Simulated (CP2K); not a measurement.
# C2H7NSSi (SMILES [SiH3]/N=C\CS): AM1

Aim: the vertical singlet–triplet gap of C2H7NSSi at AM1, from 2 runs. 

The calculation is run with CP2K 2026.2.

5 further runs of the same task are left out: 2 that didn't finish, 3 set aside as unsound or not needed.

**1. The structure to begin with**

C2H7NSSi: 12 atoms, total charge 0, spin state singlet. SMILES: `[SiH3]/N=C\CS`. Geometry: a rough force-field guess. This is one conformer, not always the lowest.

Bond lengths: Si1–N2 1.688 Å, N2–C3 1.270 Å, C3–C4 1.591 Å, C4–S5 1.749 Å, Si1–H6 1.551 Å, Si1–H7 1.464 Å, Si1–H8 1.513 Å, C3–H9 1.067 Å, C4–H10 1.100 Å, C4–H11 1.136 Å, S5–H12 1.339 Å. Some angles: Si1–N2–C3 122.1°, N2–C3–C4 130.8°, C3–C4–S5 109.9°, N2–Si1–H6 109.0°, N2–Si1–H7 110.6°, N2–Si1–H8 109.8°, N2–C3–H9 119.0°, C4–C3–H9 110.0°, C3–C4–H10 106.1°, C3–C4–H11 107.8°.

**2. Energy and forces at AM1**

Input file calc.inp:

```
&global
   project_name calc
   run_type ENERGY_FORCE
   print_level MEDIUM
&end global
&force_eval
   method QS
   &dft
      &qs
         method AM1
         eps_default 1.0E-10
         &se
            &coulomb
               cutoff [angstrom] 50
               rc_range [angstrom] 0
            &end coulomb
            &exchange
               cutoff [angstrom] 50
               rc_range [angstrom] 0
            &end exchange
         &end se
      &end qs
      &poisson
         periodic NONE
         poisson_solver ANALYTIC
      &end poisson
      &scf
         scf_guess ATOMIC
         eps_scf 1.0E-07
         max_scf 50
         &ot
            minimizer CG
            preconditioner FULL_ALL
         &end ot
         &outer_scf
            eps_scf 1.0E-07
            max_scf 5
         &end outer_scf
      &end scf
      &print
         &moments
            periodic F
            reference COM
            max_moment 1
         &end moments
         &mo_cubes
            nlumo 1
            nhomo -1
            write_cube F
         &end mo_cubes
         &hirshfeld OFF
         &end hirshfeld
      &end print
   &end dft
   &subsys
      &cell
         abc 15.2 14 12.7
         periodic NONE
      &end cell
      &coord
         UNIT bohr
         Si    -2.7767636     1.9772204     0.0474321
         N     -1.9592680    -0.5011554    -1.7880589
         C     -0.0905179    -1.9127808    -1.2663055
         C      1.9575673    -1.7313671     0.9265327
         S      4.7292286    -0.3537567    -0.2322473
         H     -5.0773162     3.3391461    -1.1559455
         H     -3.4300419     1.1243870     2.5970506
         H     -0.6128382     3.8412463     0.1799019
         H      0.3701973    -3.4256955    -2.5169262
         H      2.2200503    -3.6692812     1.6312116
         H      1.0731755    -0.6629159     2.5653032
         H      3.7418467     1.8708289    -0.9238871
      &end coord
      &topology
         &center_coordinates
         &end center_coordinates
      &end topology
   &end subsys
   &print
      &forces ON
      &end forces
   &end print
&end force_eval
```

Started as:

```
$ OMP_NUM_THREADS=1 cp2k.psmp -i calc.inp > calc.out 2>&1
```

The log of the run:

```text
CP2K| version string:                                       CP2K version 2026.2
[...]
 GLOBAL| Method name                                                        CP2K
[...]
 GLOBAL| Run type                                                   ENERGY_FORCE
[...]
                             - Atoms:                                         12
[...]
                             - Spherical basis functions:                     27
[...]
 Number of electrons:                                                         30
[...]
     1 OT CG       0.15E+00    0.0     0.29407652       -25.2594742697 -2.53E+01
[...]
     7 OT CG       0.43E+00    0.0     0.00000004       -30.7543487388 -1.56E-12
  *** SCF run converged in     7 steps ***
  Core-core repulsion energy [eV]:                           2105.38386587275409
  Core Hamiltonian energy [eV]:                             -1293.46823836724934
  Two-electron integral energy [eV]:                        -3297.56803259139951
  Electronic energy [eV]:                                   -2942.25225466294933
  Total energy [eV]:                                         -836.86838879019501
  Atomic reference energy [eV]:                               837.66448660347032
  Heat of formation [kcal/mol]:                                18.35845315644229
[...]
 SE_DIPOLE| Moment [Debye]          0.20247872      -0.11567472      -1.25139528
 SE_DIPOLE| Derivative [a.u.]       0.00000000       0.00000000       0.00000000
 *** WARNING in qs_scf_post_se.F:140 :: Printing of MO cube files not ***
 *** implemented for Semi-Empirical method.                           ***
 ENERGY| Total FORCE_EVAL ( QS ) energy [hartree]            -30.754348738811515
 FORCES| Atomic forces [hartree/bohr]
 FORCES|   Atom     x               y               z               |f|
 FORCES|      1 -2.22481579E-02  4.28632177E-02 -1.14511529E-03   4.83068033E-02
 FORCES|      2  2.80730105E-02 -2.65559658E-02  5.96598014E-03   3.91012296E-02
 FORCES|      3  2.00747799E-02  2.16134849E-02  2.72054219E-02   4.01282258E-02
 FORCES|      4 -5.49092397E-02  1.50783026E-02 -2.39561709E-02   6.17760305E-02
 FORCES|      5 -4.77041164E-03 -1.23171949E-03  1.94136255E-03   5.29554989E-03
 FORCES|      6  1.97571847E-02 -1.05484659E-02  1.21618737E-02   2.54858324E-02
 FORCES|      7 -1.03252146E-03  3.68016580E-03  2.50121666E-03   4.56791043E-03
 FORCES|      8 -1.20677510E-02 -7.09890072E-03  1.77097309E-03   1.41124538E-02
 FORCES|      9  5.78563822E-03 -2.55409775E-02 -1.87941400E-02   3.22340633E-02
 FORCES|     10  1.03410630E-02 -8.15986845E-03 -4.55751433E-04   1.31806201E-02
 FORCES|     11  8.29429991E-03 -1.28405911E-03 -8.22589583E-03   1.17520033E-02
 FORCES|     12  2.70210550E-03 -2.81521398E-03  1.03024544E-03   4.03586541E-03
 FORCES| Sum    -1.05471187E-15 -1.05471187E-15  9.71445147E-17
[...]
```

It took 1.4 s on 1 thread of Arm Neoverse N1, shared host; peak memory 0.13 GiB.

**3. The triplet**

Input file molecule.inp:

```
&GLOBAL
   PROJECT molecule
   RUN_TYPE ENERGY_FORCE
   PRINT_LEVEL MEDIUM
&END GLOBAL

&FORCE_EVAL
   METHOD QS
   &DFT
      MULTIPLICITY 3
      UKS T
      &QS
         METHOD AM1
         EPS_DEFAULT 1.0E-10
         &SE
            &COULOMB
               CUTOFF [angstrom] 50
               RC_RANGE [angstrom] 0
            &END COULOMB
            &EXCHANGE
               CUTOFF [angstrom] 50
               RC_RANGE [angstrom] 0
            &END EXCHANGE
         &END SE
      &END QS
      &POISSON
         PERIODIC NONE
         POISSON_SOLVER ANALYTIC
      &END POISSON
      &SCF
         SCF_GUESS ATOMIC
         EPS_SCF 1.0E-07
         MAX_SCF 100
         ADDED_MOS 2
         &DIAGONALIZATION
            ALGORITHM STANDARD
         &END DIAGONALIZATION
         &MIXING
            METHOD DIRECT_P_MIXING
            ALPHA 0.4
         &END MIXING
      &END SCF
      &PRINT
         &MOMENTS
            PERIODIC F
            REFERENCE COM
            MAX_MOMENT 1
         &END MOMENTS
         &MO ON
            ENERGIES T
            OCCUPATION_NUMBERS T
            NDIGITS 6
            &EACH
               QS_SCF 0
            &END EACH
            ADD_LAST NUMERIC
         &END MO
         &HIRSHFELD OFF
         &END HIRSHFELD
      &END PRINT
   &END DFT
   &SUBSYS
      &CELL
         ABC 15.2 14 12.7
         PERIODIC NONE
      &END CELL
      &COORD
         UNIT bohr
         Si    -2.7767636     1.9772204     0.0474321
         N     -1.9592680    -0.5011554    -1.7880589
         C     -0.0905179    -1.9127808    -1.2663055
         C      1.9575673    -1.7313671     0.9265327
         S      4.7292286    -0.3537567    -0.2322473
         H     -5.0773162     3.3391461    -1.1559455
         H     -3.4300419     1.1243870     2.5970506
         H     -0.6128382     3.8412463     0.1799019
         H      0.3701973    -3.4256955    -2.5169262
         H      2.2200503    -3.6692812     1.6312116
         H      1.0731755    -0.6629159     2.5653032
         H      3.7418467     1.8708289    -0.9238871
      &END COORD
      &TOPOLOGY
         &CENTER_COORDINATES
         &END CENTER_COORDINATES
      &END TOPOLOGY
   &END SUBSYS
   &PRINT
      &FORCES ON
      &END FORCES
   &END PRINT
&END FORCE_EVAL
```

Started as:

```
$ OMP_NUM_THREADS=1 cp2k.psmp -i molecule.inp -o molecule.out
```

The log of the run:

```text
CP2K| version string:                                       CP2K version 2026.2
[...]
 GLOBAL| Method name                                                        CP2K
[...]
 GLOBAL| Run type                                                   ENERGY_FORCE
[...]
                             - Atoms:                                         12
[...]
                             - Spherical basis functions:                     27
[...]
 Number of electrons:                                                         16
[...]
     1 P_Mix/Diag. 0.40E+00    0.0     0.40845815       -23.7930652377 -2.38E+01
[...]
    44 DIIS/Diag.  0.50E-07    0.0     0.00000008       -30.6831100997 -1.07E-13
  *** SCF run converged in    44 steps ***
  Core-core repulsion energy [eV]:                           2105.38386587275409
  Core Hamiltonian energy [eV]:                             -1282.18090155271807
  Two-electron integral energy [eV]:                        -3316.26570231433061
  Electronic energy [eV]:                                   -2940.31375270988337
  Total energy [eV]:                                         -834.92988683712917
  Atomic reference energy [eV]:                               837.66448660347032
  Heat of formation [kcal/mol]:                                63.06137370915234
[...]
 SE_DIPOLE| Moment [Debye]         -2.52923222      -0.44100009      -0.73027079
 SE_DIPOLE| Derivative [a.u.]       0.00000000       0.00000000       0.00000000
 ENERGY| Total FORCE_EVAL ( QS ) energy [hartree]            -30.683110099744638
 FORCES| Atomic forces [hartree/bohr]
 FORCES|   Atom     x               y               z               |f|
 FORCES|      1 -1.98530573E-02  3.95907311E-02 -2.50205641E-03   4.43602317E-02
 FORCES|      2  2.30666246E-02 -2.29597665E-02  4.28870402E-03   3.28270168E-02
 FORCES|      3  3.23372000E-02  2.31969117E-02  3.56111949E-02   5.34036368E-02
 FORCES|      4 -4.08670639E-02  2.19975398E-03 -3.05464424E-02   5.10689825E-02
 FORCES|      5 -3.78757327E-02  5.05378175E-03  8.28421748E-03   3.90991061E-02
 FORCES|      6  1.99089545E-02 -1.05480617E-02  1.22921398E-02   2.56656342E-02
 FORCES|      7 -1.23418276E-03  4.07720802E-03  2.74301931E-03   5.06665444E-03
 FORCES|      8 -1.23498152E-02 -6.29659386E-03  1.98231650E-03   1.40033785E-02
 FORCES|      9  4.33421184E-03 -2.56400040E-02 -1.81360257E-02   3.17034797E-02
 FORCES|     10  6.40028290E-03 -7.14251741E-03 -2.69178454E-04   9.59435424E-03
 FORCES|     11  1.09843926E-02  6.15533803E-04 -1.13002452E-02   1.57712176E-02
 FORCES|     12  1.51481854E-02 -2.14697685E-03 -2.44764388E-03   1.54941277E-02
 FORCES| Sum    -6.66133815E-16  1.80411242E-16 -1.52655666E-16
[...]
```

It took 0.61 s on 1 thread of Arm Neoverse N1, shared host; peak memory 0.14 GiB.

**4. Summary of results**

Level: AM1.

| quantity | value |
| --- | --- |
| singlet: total energy | -30.75435 Eh |
| singlet: dipole moment | 1.27 D |
| singlet: heat of formation at this unrelaxed shape | 18.4 kcal/mol |
| singlet: largest force on an atom | 3.177 eV/Å |
| triplet: total energy | -30.68311 Eh |
| triplet: dipole moment | 2.67 D |
| triplet: HOMO energy (highest over α and β) | -7.50 eV |
| triplet: LUMO energy (lowest over α and β) | -1.78 eV |
| triplet: heat of formation at this unrelaxed shape | 63.1 kcal/mol |
| triplet: largest force on an atom | 2.746 eV/Å |
| vertical energy of the triplet above the singlet | 1.939 eV |

**Reading.** At this shape the triplet lies 1.94 eV (45 kcal/mol) above the singlet. The largest force (singlet) is 3.18 eV/Å: the shape isn't a stationary point for this species at this level.
